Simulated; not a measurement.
# BaZnF2: from a guess to a relaxed structure, part 3 of 4

Aim: relax a trial structure of BaZnF2 and see where it ends.

DFT PBE, scalar-relativistic, plane waves, PAW. Earlier steps stand in the parts before.

## 5. Relaxation on the finer mesh

The end of the coarse run is made exact in the group found at a tolerance of 0.06 Å and reduced to its primitive cell.

input.yaml

```yaml
crystal:
  lattice:
    - [3.4888515535, -3.5248029922, 0.0]
    - [3.4888515535, 3.5248029922, 0.0]
    - [0.0, 0.0, 7.7876383154]
  atoms:
    - { symbol: Ba, position: [0.5, 0.5, 0.5] }
    - { symbol: Zn, position: [0.5, 0.5, 0.0] }
    - { symbol: F, position: [0.0, 0.5, 0.5] }
    - { symbol: F, position: [0.5, 0.0, 0.5] }
basis:
  ecutwfc: 420
kpoints:
  mp_grid: { grid: [6, 6, 4] }
hamiltonian:
  xc: pbe
scf:
  occupations: { method: gaussian, width: 0.02 }
output:
  forces: true
  stress: true
  eigenvalues: true
  write_density: true
  write_potential: true
  elf: true
  volumetric_format: npy
relax:
  adjacent_minimum: "off"
  f_tol: 0.01
  max_steps: 80
  cell: { stress_tol: 0.05 }
```

On the command line:

```bash
$ dft run input.yaml --threads 1 --pin off --max-ram 2560MiB --backend cpu --events-out ev --progress --plain --runs-dir out
```

Log:

```text
Warning: RAYON_NUM_THREADS=1 ignored (pool sized by the plan → 1); use --threads N
Engine: dft, aarch64-unknown-linux-gnu
Pseudopotentials: kind: paw
Pseudopotential: Ba, paw, valence charge 10, recommended cutoff 420 eV (normal), Ba.paw
Pseudopotential: Zn, paw, valence charge 12, recommended cutoff 420 eV (normal), Zn.paw
Pseudopotential: F, paw, valence charge 7, recommended cutoff 420 eV (normal), F.paw
Functional definition: PBE
  parameter kappa = 0.804
  parameter beta = 0.06672455060314922
  exchange = pbe_x(kappa = kappa, mu = beta*pi^2/3)
  correlation = pbe_c(beta = beta)
Crystal: 4 atoms, lattice volume = 191.537 Å³
Basis set: ecut = 420 eV, 3759 PW (Γ), exchange–correlation on 72×72×108 points (8 copies of the dense FFT grid, shifted against one another)
Bands: 22, of which v1, the nominal top of the filled ones, is band 18 counted from 1 (17 counted from 0)
Symmetry: 8 space group operations
Space group: Cmmm (ITA 65), of the structure as read, at distance tolerance 5.8e-5 Å
k-points: 39 of 144
Non-local potential: Ba, projectors of the file, l = 0: 3, l = 1: 2, l = 2: 2, l = 3: 2
Non-local potential: Zn, projectors of the file, l = 0: 2, l = 1: 2, l = 2: 3, l = 3: 1
Non-local potential: F, projectors of the file, l = 0: 2, l = 1: 2, l = 2: 1
PAW form: soft (Blöchl's): semilocal exchange-correlation on the pseudo side does not see the compensation charge
PAW one-centre angular grid: Ba, 194 points (default); XC on 64 Gauss nodes
PAW one-centre angular grid: Zn, 590 points (default); XC on 64 Gauss nodes
PAW one-centre angular grid: F, 110 points (default); XC on 64 Gauss nodes
Initial density: superposition of atomic densities (neutral atoms: chi_scale 0, normalization atom), corrected by the library's trained network
Initial wavefunctions: pseudopotential atomic-orbital guess
Functional: x = pbe(κ = 0.804, μ = 0.2195149727645171), c = pbe(β = 0.06672455060314922)
SCF iter   1: F=—  HF=-10889.076680 eV  |F-HF|=—  |Δ(HF+E_count)|=         —  Δρ=4.53e-3  dr2=6.84e-2  ethr=1.77e-3  ⟨swp⟩=7.8  Hψ=4810  notcnv=0
preconditioner: auto → Resta (q_TF=auto, 2.065 Å⁻¹)  ε∞=3.0  [insulator: Δε(μ)=3.252 eV  Ē_g=10.998 eV  σ=0.020 eV  W_gap=1.00  n_scr=36 (ndim 8)  ℏωp=15.6 eV  f_vac=0.433  D(μ)=0.00/eV (n_scr^D=0)  ε∞_Penn≈3.0  vacuum switching on, ρ_ref=8.8e-3 e/Å³]
SCF iter   2: F=—  HF=-10889.059203 eV  |F-HF|=—  |Δ(HF+E_count)|=   1.75e-2  Δρ=2.92e-3  dr2=1.70e-2  ethr=1.90e-4  ⟨swp⟩=2.7  Hψ=1889  notcnv=0
SCF iter   3: F=—  HF=-10889.054266 eV  |F-HF|=—  |Δ(HF+E_count)|=   4.94e-3  Δρ=9.13e-4  dr2=5.69e-3  ethr=4.72e-5  ⟨swp⟩=2.8  Hψ=1377  notcnv=0
SCF iter   4: F=—  HF=-10889.052067 eV  |F-HF|=—  |Δ(HF+E_count)|=   2.20e-3  Δρ=3.11e-4  dr2=1.11e-4  ethr=1.58e-5  ⟨swp⟩=3.0  Hψ=1736  notcnv=0
SCF iter   5: F=—  HF=-10889.052290 eV  |F-HF|=—  |Δ(HF+E_count)|=   2.23e-4  Δρ=2.41e-4  dr2=7.10e-5  ethr=3.08e-7  ⟨swp⟩=2.1  Hψ=1796  notcnv=0
SCF iter   6: F=—  HF=-10889.052023 eV  |F-HF|=—  |Δ(HF+E_count)|=   2.67e-4  Δρ=3.44e-5  dr2=2.04e-6  ethr=1.97e-7  ⟨swp⟩=2.0  Hψ=1249  notcnv=0
SCF iter   7: F=-10889.052024 eV  HF=-10889.052023 eV  |F-HF|=1.26e-7  |Δ(HF+E_count)|=   6.87e-7  Δρ=5.52e-6  dr2=4.70e-8  ethr=2.78e-10  ⟨swp⟩=7.3  Hψ=6682  notcnv=0
SCF 1 converged in 7 iterations: F = -10889.052024 eV  dr2 = 4.70e-8
relax step   1: F+E_penalty+E_count = -10889.05202360 eV  Δ(F+E_penalty+E_count) = +0.000e0 eV  max|allowed force component| = 2.051e-29 eV/Å  Δτ_max = 0.0000 Å  P = +0.159 GPa  Ω = 191.537 Å³  (7 SCF iters, dr2 threshold 1.00e-7 eV, accepted)
Crystal: 4 atoms, lattice volume = 192.866 Å³
Basis set: ecut = 420 eV, 3799 PW (Γ), exchange–correlation on 72×72×108 points (8 copies of the dense FFT grid, shifted against one another)
Initial density: handed on by an earlier stage of this run
Initial wavefunctions: those handed on with the density
iter 1 solved again at ethr=1.08e-6 eV; its pass at ethr=3.10e-3 eV (dr2=3.90e-4 eV) is discarded
SCF iter   1: F=—  HF=-10889.052553 eV  |F-HF|=—  |Δ(HF+E_count)|=         —  Δρ=4.38e-4  dr2=5.12e-4  ethr=1.08e-6  ⟨swp⟩=2.0  Hψ=4993  notcnv=0
preconditioner: auto → Resta (q_TF=auto, 2.063 Å⁻¹)  ε∞=3.1  [insulator: Δε(μ)=3.282 eV  Ē_g=10.764 eV  σ=0.020 eV  W_gap=1.00  n_scr=36 (ndim 8)  ℏωp=15.6 eV  f_vac=0.444  D(μ)=0.00/eV (n_scr^D=0)  ε∞_Penn≈3.1]
SCF iter   2: F=—  HF=-10889.052413 eV  |F-HF|=—  |Δ(HF+E_count)|=   1.39e-4  Δρ=2.70e-4  dr2=1.05e-4  ethr=1.08e-6  ⟨swp⟩=2.0  Hψ=1514  notcnv=0
SCF iter   3: F=—  HF=-10889.052165 eV  |F-HF|=—  |Δ(HF+E_count)|=   2.49e-4  Δρ=9.23e-5  dr2=3.95e-5  ethr=2.92e-7  ⟨swp⟩=3.0  Hψ=1520  notcnv=0
SCF iter   4: F=—  HF=-10889.052149 eV  |F-HF|=—  |Δ(HF+E_count)|=   1.62e-5  Δρ=3.75e-5  dr2=2.84e-6  ethr=1.10e-7  ⟨swp⟩=2.0  Hψ=1437  notcnv=0
SCF iter   5: F=—  HF=-10889.052148 eV  |F-HF|=—  |Δ(HF+E_count)|=   1.85e-7  Δρ=3.19e-5  dr2=1.43e-6  ethr=7.90e-9  ⟨swp⟩=2.0  Hψ=1320  notcnv=0
SCF iter   6: F=-10889.052147 eV  HF=-10889.052148 eV  |F-HF|=5.45e-8  |Δ(HF+E_count)|=   8.76e-7  Δρ=4.07e-6  dr2=5.06e-8  ethr=4.69e-10  ⟨swp⟩=7.7  Hψ=6598  notcnv=0
SCF 2 converged in 6 iterations: F = -10889.052147 eV  dr2 = 5.06e-8
relax step   2: F+E_penalty+E_count = -10889.05214747 eV  Δ(F+E_penalty+E_count) = -1.239e-4 eV  max|allowed force component| = 3.787e-29 eV/Å  Δτ_max = 0.0000 Å  P = +0.060 GPa  Ω = 192.866 Å³  energy of the carried Pulay correction = -1.085e-3 eV  (6 SCF iters, dr2 threshold 1.69e-7 eV, accepted)
Crystal: 4 atoms, lattice volume = 195.730 Å³
Basis set: ecut = 420 eV, 3863 PW (Γ), exchange–correlation on 72×72×108 points (8 copies of the dense FFT grid, shifted against one another)
iter 1 solved again at ethr=6.95e-6 eV; its pass at ethr=3.10e-3 eV (dr2=2.50e-3 eV) is discarded
SCF iter   1: F=—  HF=-10889.053406 eV  |F-HF|=—  |Δ(HF+E_count)|=         —  Δρ=1.06e-3  dr2=2.59e-3  ethr=6.95e-6  ⟨swp⟩=2.1  Hψ=5298  notcnv=0
preconditioner: auto → Resta (q_TF=auto, 2.057 Å⁻¹)  ε∞=3.1  [insulator: Δε(μ)=3.318 eV  Ē_g=10.750 eV  σ=0.020 eV  W_gap=1.00  n_scr=36 (ndim 8)  ℏωp=15.5 eV  f_vac=0.448  D(μ)=0.00/eV (n_scr^D=0)  ε∞_Penn≈3.1]
SCF iter   2: F=—  HF=-10889.052787 eV  |F-HF|=—  |Δ(HF+E_count)|=   6.19e-4  Δρ=6.13e-4  dr2=5.38e-4  ethr=6.95e-6  ⟨swp⟩=2.1  Hψ=1616  notcnv=0
SCF iter   3: F=—  HF=-10889.052664 eV  |F-HF|=—  |Δ(HF+E_count)|=   1.23e-4  Δρ=2.25e-4  dr2=2.09e-4  ethr=1.49e-6  ⟨swp⟩=2.1  Hψ=1141  notcnv=0
SCF iter   4: F=—  HF=-10889.052595 eV  |F-HF|=—  |Δ(HF+E_count)|=   6.93e-5  Δρ=1.02e-4  dr2=1.95e-5  ethr=5.80e-7  ⟨swp⟩=2.0  Hψ=1438  notcnv=0
SCF iter   5: F=—  HF=-10889.052409 eV  |F-HF|=—  |Δ(HF+E_count)|=   1.85e-4  Δρ=5.81e-5  dr2=7.60e-6  ethr=5.43e-8  ⟨swp⟩=2.0  Hψ=1338  notcnv=0
SCF iter   6: F=—  HF=-10889.052406 eV  |F-HF|=—  |Δ(HF+E_count)|=   3.60e-6  Δρ=2.02e-5  dr2=1.05e-6  ethr=2.11e-8  ⟨swp⟩=2.0  Hψ=1267  notcnv=0
SCF iter   7: F=-10889.052405 eV  HF=-10889.052405 eV  |F-HF|=3.21e-8  |Δ(HF+E_count)|=   5.79e-7  Δρ=2.70e-6  dr2=4.16e-8  ethr=3.59e-10  ⟨swp⟩=8.4  Hψ=6906  notcnv=0
SCF 3 converged in 7 iterations: F = -10889.052405 eV  dr2 = 4.16e-8
relax step   3: F+E_penalty+E_count = -10889.05240497 eV  Δ(F+E_penalty+E_count) = -2.575e-4 eV  max|allowed force component| = 1.026e-29 eV/Å  Δτ_max = 0.0000 Å  P = -0.036 GPa  Ω = 195.730 Å³  energy of the carried Pulay correction = -3.385e-3 eV  (7 SCF iters, dr2 threshold 1.29e-7 eV, accepted)
[... from here on, the SCF cycles and remarks between the steps are left out ...]
relax step   4: F+E_penalty+E_count = -10889.05251895 eV  Δ(F+E_penalty+E_count) = -1.140e-4 eV  max|allowed force component| = 8.677e-30 eV/Å  Δτ_max = 0.0000 Å  P = +0.009 GPa  Ω = 197.226 Å³  energy of the carried Pulay correction = -4.560e-3 eV  (7 SCF iters, dr2 threshold 3.55e-8 eV, accepted)
relax step   5: F+E_penalty+E_count = -10889.05211350 eV  Δ(F+E_penalty+E_count) = +4.055e-4 eV  max|allowed force component| = 3.471e-29 eV/Å  Δτ_max = 0.0000 Å  P = +0.002 GPa  Ω = 197.814 Å³  energy of the carried Pulay correction = -5.023e-3 eV  (9 SCF iters, accepted)
relax step   6: F+E_penalty+E_count = -10889.05946822 eV  Δ(F+E_penalty+E_count) = -7.355e-3 eV  max|allowed force component| = 4.102e-29 eV/Å  Δτ_max = 0.0000 Å  P = +0.073 GPa  Ω = 197.814 Å³  stress off target by 1.29e-1 GPa  SCF on the basis re-selected at this cell (its energy is not comparable with the rows above)  (9 SCF iters)
relax step   7: F+E_penalty+E_count = -10889.05865433 eV  Δ(F+E_penalty+E_count) = +8.139e-4 eV  max|allowed force component| = 3.787e-29 eV/Å  Δτ_max = 0.0000 Å  P = +0.035 GPa  Ω = 200.756 Å³  energy of the carried Pulay correction = -2.440e-3 eV  (8 SCF iters, dr2 threshold 4.13e-8 eV, accepted)
relax step   8: F+E_penalty+E_count = -10889.05717103 eV  Δ(F+E_penalty+E_count) = +1.483e-3 eV  max|allowed force component| = 2.149e-29 eV/Å  Δτ_max = 0.0000 Å  P = +0.002 GPa  Ω = 202.712 Å³  energy of the carried Pulay correction = -4.214e-3 eV  (8 SCF iters, dr2 threshold 6.38e-9 eV, accepted)
relax step   9: F+E_penalty+E_count = -10889.06218113 eV  Δ(F+E_penalty+E_count) = -5.010e-3 eV  max|allowed force component| = 1.183e-29 eV/Å  Δτ_max = 0.0000 Å  P = +0.022 GPa  Ω = 202.712 Å³  stress off target by 5.77e-2 GPa  SCF on the basis re-selected at this cell (its energy is not comparable with the rows above)  (9 SCF iters)
relax step  10: F+E_penalty+E_count = -10889.06134767 eV  Δ(F+E_penalty+E_count) = +8.335e-4 eV  max|allowed force component| = 8.684e-30 eV/Å  Δτ_max = 0.0000 Å  P = +0.010 GPa  Ω = 204.272 Å³  energy of the carried Pulay correction = -1.237e-3 eV  (8 SCF iters, dr2 threshold 8.33e-9 eV, accepted)
relax step  11: F+E_penalty+E_count = -10889.06039588 eV  Δ(F+E_penalty+E_count) = +9.518e-4 eV  max|allowed force component| = 6.311e-29 eV/Å  Δτ_max = 0.0000 Å  P = -0.000 GPa  Ω = 205.515 Å³  energy of the carried Pulay correction = -2.285e-3 eV  (9 SCF iters, accepted)
iter 1 solved again at ethr=3.22e-7 eV; its pass at ethr=3.10e-3 eV (dr2=1.16e-4 eV) is discarded
SCF iter   1: F=—  HF=-10889.060069 eV  |F-HF|=—  |Δ(HF+E_count)|=         —  Δρ=1.38e-4  dr2=3.71e-6  ethr=3.22e-7  ⟨swp⟩=2.9  Hψ=7303  notcnv=0
preconditioner: auto → Resta (q_TF=auto, 2.041 Å⁻¹)  ε∞=3.0  [insulator: Δε(μ)=3.336 eV  Ē_g=10.705 eV  σ=0.020 eV  W_gap=1.00  n_scr=36 (ndim 8)  ℏωp=15.1 eV  f_vac=0.466  D(μ)=0.00/eV (n_scr^D=0)  ε∞_Penn≈3.0]
SCF iter   2: F=—  HF=-10889.061781 eV  |F-HF|=—  |Δ(HF+E_count)|=   1.71e-3  Δρ=6.74e-5  dr2=6.39e-7  ethr=1.03e-8  ⟨swp⟩=3.0  Hψ=1954  notcnv=0
SCF iter   3: F=—  HF=-10889.062782 eV  |F-HF|=—  |Δ(HF+E_count)|=   1.00e-3  Δρ=1.96e-5  dr2=1.69e-7  ethr=1.77e-9  ⟨swp⟩=3.1  Hψ=1903  notcnv=0
SCF iter   4: F=—  HF=-10889.062871 eV  |F-HF|=—  |Δ(HF+E_count)|=   8.87e-5  Δρ=8.53e-6  dr2=7.64e-8  ethr=4.69e-10  ⟨swp⟩=2.4  Hψ=1505  notcnv=0
SCF iter   5: F=—  HF=-10889.062889 eV  |F-HF|=—  |Δ(HF+E_count)|=   1.86e-5  Δρ=3.88e-6  dr2=2.49e-8  ethr=2.12e-10  ⟨swp⟩=2.0  Hψ=1273  notcnv=0
SCF iter   6: F=—  HF=-10889.062893 eV  |F-HF|=—  |Δ(HF+E_count)|=   3.57e-6  Δρ=1.54e-6  dr2=5.89e-9  ethr=6.92e-11  ⟨swp⟩=2.1  Hψ=1165  notcnv=0
SCF iter   7: F=—  HF=-10889.062893 eV  |F-HF|=—  |Δ(HF+E_count)|=   1.76e-7  Δρ=5.35e-7  dr2=9.73e-10  ethr=1.64e-11  ⟨swp⟩=2.3  Hψ=1200  notcnv=0
SCF iter   8: F=—  HF=-10889.062893 eV  |F-HF|=—  |Δ(HF+E_count)|=   1.04e-9  Δρ=2.21e-7  dr2=1.16e-10  ethr=2.70e-12  ⟨swp⟩=2.3  Hψ=1443  notcnv=0
SCF iter   9: F=-10889.062893 eV  HF=-10889.062893 eV  |F-HF|=7.28e-12  |Δ(HF+E_count)|=  4.00e-11  Δρ=8.19e-8  dr2=2.13e-11  ethr=1.00e-12  ⟨swp⟩=6.1  Hψ=3979  notcnv=0
SCF 12 converged in 9 iterations: F = -10889.062893 eV  dr2 = 2.13e-11
relax step  12: F+E_penalty+E_count = -10889.06289301 eV  Δ(F+E_penalty+E_count) = -2.497e-3 eV  max|allowed force component| = 3.787e-29 eV/Å  Δτ_max = 0.0000 Å  P = +0.007 GPa  Ω = 205.515 Å³  stress off target by 2.63e-2 GPa  SCF on the basis re-selected at this cell (its energy is not comparable with the rows above)  (9 SCF iters)
basis re-selected at this cell: Δ(F+E_penalty+E_count) = -2.497e-3 eV, ΔP = +0.007 GPa vs the last step (what re-selecting the basis moved, of the pressure what is left beyond the Pulay correction that the steps carried, after the strain that the cell walked since its last selection, with what the two solves' SCF thresholds leave and, on support functions, any second-order correction that the steps lacked; it is no measure of the basis error at this ecutwfc). This SCF's stress stands 2.63e-2 GPa from its target on what of the cell is left free (relax.cell.stress_tol is 5.00e-2 GPa) and its largest allowed force component is 3.79e-29 eV/Å (relax.f_tol is 1.00e-2 eV/Å): within both
WARN: The input density's exchange-correlation potential varies sharply where the density is thin. Do not read a vacuum level from v_tot or v_xc, or from such a field of the output density. On a cell that repeats whose density bears no net charge and no dipole along the vacuum's axis use v_es (v_loc + v_h of the components); under efield.dipole_correction with no amplitude use v_es + v_field, which holds any external_charges[].barrier, or the levels of the report's work_function block, which leave it out; under a non-zero efield.amplitude the vacuum is tilted and has no level; on a cell that repeats and bears such a dipole with no correction it is tilted too, and efield.dipole_correction with no amplitude gives each side of its ramp a level where efield: is served; in a cell that repeats whose density bears a net charge (total_charge, or a fill off its count) it is curved and has none; of a slab under crystal.periodic whose density bears no net charge use v_es, which has a level on each side, short of where the two are joined; of another it falls or rises all the way out and has none; of a slab beside external_charges read slab_vacuum_level instead, which it has where they leave it neutral. The grid or the basis barely resolves most such structure, and the values can differ between equally converged runs; as a rule a tighter scf.convergence.dr2_threshold does not remove it. Where the density itself ripples (under the LDA too) a higher basis.ecutwfc lessens it. The files hold the spikes' plane waves up to the density's cutoff. Files: v_tot and the like, and their columns of v_z.tsv (output.write_potential); v_xc and the like, and their columns of v_comp_z.tsv (output.write_potential_components); where files of the output density stand in their place, no point of their own thin density is over the threshold below, and this is of outcome.potential() and, of a run that writes arrays (npy), the arrays of these names. Measured: with its Gaussian average of σ = 0.25 Å subtracted twice, the exchange-correlation potential is over 0.1 eV at 2311 of the grid points where the equally averaged density (valence and model cores) is under 1e-3 e/Å³, and 3.02 eV at the most among them, at an averaged density of 3.3e-4 e/Å³. See output.write_potential in the manual, Limitations
SCF converged after 9 iterations
Free energy (F): -10889.062893 eV
Harris-Foulkes:  -10889.062893 eV  (|F-HF|=7.28e-12)
Internal energy: -10889.062893 eV  (E = F + TS)
E sigma→0 (E₀):  -10889.062893 eV
Fermi energy:    -0.334174 eV
--- Per-component energies (eV) ---
  E_band       = -309.291678
  E_kinetic    = 711.094897
  E_local      = -5089.202386  (includes V_loc(G=0)·N_el)
  E_nonlocal   = 816.114268
  E_hartree    = 2102.092110
  E_xc         = -464.036974
  E_vxc        = -390.190611  (∫ρ·V_xc dr)
  E_paw        = -7452.449116  (= ΣΔE_a)
  E_vpaw       = -561.296061  (= ΣTr[D̂ρ^β])
  E_aug_tail   = 0.003743  (compensation charges beyond the density's cutoff)
  E_ewald      = -1512.679435
  E_smearing   = -0.000000  (= −TS)
  E_closure    = 0.000000  (closes the sum)
  Σ components = -10889.062893   (vs F -10889.062893, Δ=0.00e0)
--- Forces (eV/Å), atoms counted from 1 ---
  atom   1  Ba     0.00000000     0.00000000     0.00000000
  atom   2  Zn    -0.00000000     0.00000000     0.00000000
  atom   3  F      0.00000000     0.00000000     0.00000000
  atom   4  F      0.00000000     0.00000000     0.00000000
  max |Σ_I F_I| component: 5.06e-29 eV/Å
--- Stress (GPa, compression-positive) ---
       -0.003169       0.000000      -0.000000
        0.000000      -0.002758       0.000000
       -0.000000       0.000000       0.026289
  P = ⅓ Tr σ = 0.0068 GPa (0.068 kbar)
--- Band table (eV; the first three rows and the last of 39) ---
  k-point 0: bands = ["-26.1276", "-21.2777", "-21.0794", "-11.5643", "-11.4932", "-11.4932", "-6.6666", "-6.6496", "-6.6496", "-6.6436", "-6.6325", "-2.8409", "-2.7402", "-2.7057", "-2.5840", "-2.5838", "-2.0074", "-2.0073", "2.1613", "3.6923", "3.9014", "3.9015"]
  k-point 1: bands = ["-26.1276", "-21.2777", "-21.0794", "-11.5649", "-11.4932", "-11.4932", "-6.6654", "-6.6495", "-6.6495", "-6.6437", "-6.6325", "-2.8750", "-2.7057", "-2.6664", "-2.5840", "-2.5839", "-2.0074", "-2.0073", "1.6673", "3.8141", "3.8142", "4.4241"]
  k-point 2: bands = ["-26.1276", "-21.2777", "-21.0794", "-11.5655", "-11.4932", "-11.4932", "-6.6641", "-6.6495", "-6.6495", "-6.6437", "-6.6325", "-2.8930", "-2.7058", "-2.6064", "-2.5841", "-2.5839", "-2.0074", "-2.0073", "1.3388", "3.7421", "3.7423", "5.1313"]
  k-point 38: bands = ["-26.0125", "-21.4004", "-21.4003", "-11.5219", "-10.6097", "-10.6096", "-6.6591", "-6.6524", "-6.6524", "-6.6389", "-6.6284", "-3.8066", "-3.4330", "-3.1784", "-2.9017", "-2.9016", "-2.2946", "-2.1362", "2.1923", "2.1925", "2.2083", "5.0219"]
--- Relaxed structure (9 steps of the walk, 9 accepted, 3 SCFs on fresh bases) ---
  F+E_penalty+E_count = -10889.06289301 eV   max|allowed force component| = 3.787e-29 eV/Å   (the final SCF, on the basis selected at the relaxed cell)
  cell:  # Å, volume = 205.5154 Å³
    - [3.5119929563605203, -3.511730675238795, -1.2946852200413583e-17]
    - [3.5119929563605203, 3.511730675238795, 1.2946852200413586e-17]
    - [4.5858975507652956e-33, 2.8604549667847274e-17, 8.331813821625133]
  atoms:
    - { symbol: Ba, position: [0.49999999999999994, 0.49999999999999994, 0.5] }
    - { symbol: Zn, position: [0.49999999999999994, 0.49999999999999994, 3.59467271148358e-35] }
    - { symbol: F, position: [2.0363570211646555e-18, 0.49999999999999994, 0.5] }
    - { symbol: F, position: [0.49999999999999994, -2.036357021164656e-18, 0.5] }
```

Wall time 2.3 min (1 thread of Arm Neoverse V1, shared host); peak memory 0.52 GiB.

Step by step:

```
step  energy from step 1 (eV/cell)  largest force component (eV/Å)  pressure (GPa)  volume (Å³)
   1                        0.0000                          0.0000            0.16       191.54
   2                       -0.0001                          0.0000            0.06       192.87
   3                       -0.0004                          0.0000           -0.04       195.73
   4                       -0.0005                          0.0000            0.01       197.23
   5                       -0.0001                          0.0000            0.00       197.81
   6                       -0.0074                          0.0000            0.07       197.81
   7                       -0.0066                          0.0000            0.03       200.76
   8                       -0.0051                          0.0000            0.00       202.71
   9                       -0.0102                          0.0000            0.02       202.71
  10                       -0.0093                          0.0000            0.01       204.27
  11                       -0.0084                          0.0000            0.00       205.52
  12                       -0.0109                          0.0000            0.01       205.52
```

Step 1 is the start. Steps 6, 9, 12 each repeat the geometry before them on a plane-wave basis chosen anew, so the energy can jump there without any move. The walk judges its steps with a correction for the finite basis (Pulay term) that this column leaves out, so accepted steps can climb here and lower ones be refused.

Lengths and angles in the start's conventional setting:

|  | before | after | change |
| --- | --- | --- | --- |
| a (Å) | 6.978 | 7.024 | +0.7 % |
| b (Å) | 7.050 | 7.023 | -0.4 % |
| c (Å) | 7.788 | 8.332 | +7.0 % |
| volume (Å³/atom) | 47.88 | 51.38 | +7.3 % |
| shortest distance (Å) | 2.480 | 2.483 | +0.1 % |
| space group (0.01 Å) | Cmmm | P4/mmm | changed |

Density in a lattice plane of the grid's cell (edges 4.97 and 8.33 Å, at 0.500 of the third edge), which holds Ba and Zn and F.

Ten even steps from '0' (0.00 e/Å³) to '9' (36.84 e/Å³):
```
00000001000000
00000000000000
00000000000000
00000000000000
00000000000000
00000000000000
00000000000000
00000000000000
10000000000000
31000000000001
10000000000000
00000000000000
00000000000000
00000000000000
00000000000000
00000000000000
00000000000000
00000000000000
00000001000000
00000039300000
```
Columns run along the first of these edges and rows up along the second, over one cell in 14 and 20 even steps from the bottom left corner. Atoms in the plane (fractional): Ba at (0.50, 0.50), Zn at (0.50, 0.00), F at (0.00, 0.50).

ELF in the same plane.

Ten even steps from ' ' (0.00) to '@' (0.88):
```
    ==++--::      ::--++==  
    ==**==--::::::--==**==  
    ::++**++======++**++::  
      ..--==========--..    
                            
....        ......        ..
==--..  ..++%%%%%%++..  ..--
%%##==  ==@@@@@@@@@@==  ==##
%%@@**..**@@**--**@@**..**@@
++%%##::##@@::  ::@@##::##%%
%%@@**..**@@**--**@@**..**@@
%%##==  ==@@@@@@@@@@==  ==##
==--..  ..++%%%%%%++..  ..--
....        ......        ..
                            
      ..--==========--..    
    ::++**++======++**++::  
    ==**==--::::::--==**==  
    ==++--::      ::--++==  
    ++++--..  ..  ..--++++  
```
Columns run along the first of these edges and rows up along the second, over one cell in 14 and 20 even steps from the bottom left corner. Atoms in the plane (fractional): Ba at (0.50, 0.50), Zn at (0.50, 0.00), F at (0.00, 0.50).

Both are smooth fields of the valence electrons: close to the nuclei they are not physical.

Outside the cores ELF peaks at 0.82 in the shell around F, 0.6 Å from F; 0.59 between the atoms, 1.8 Å from Zn; 0.51 beside Zn, off the lines to its neighbours, 1.7 Å from Zn.

(Continued in part 4 of 4.)
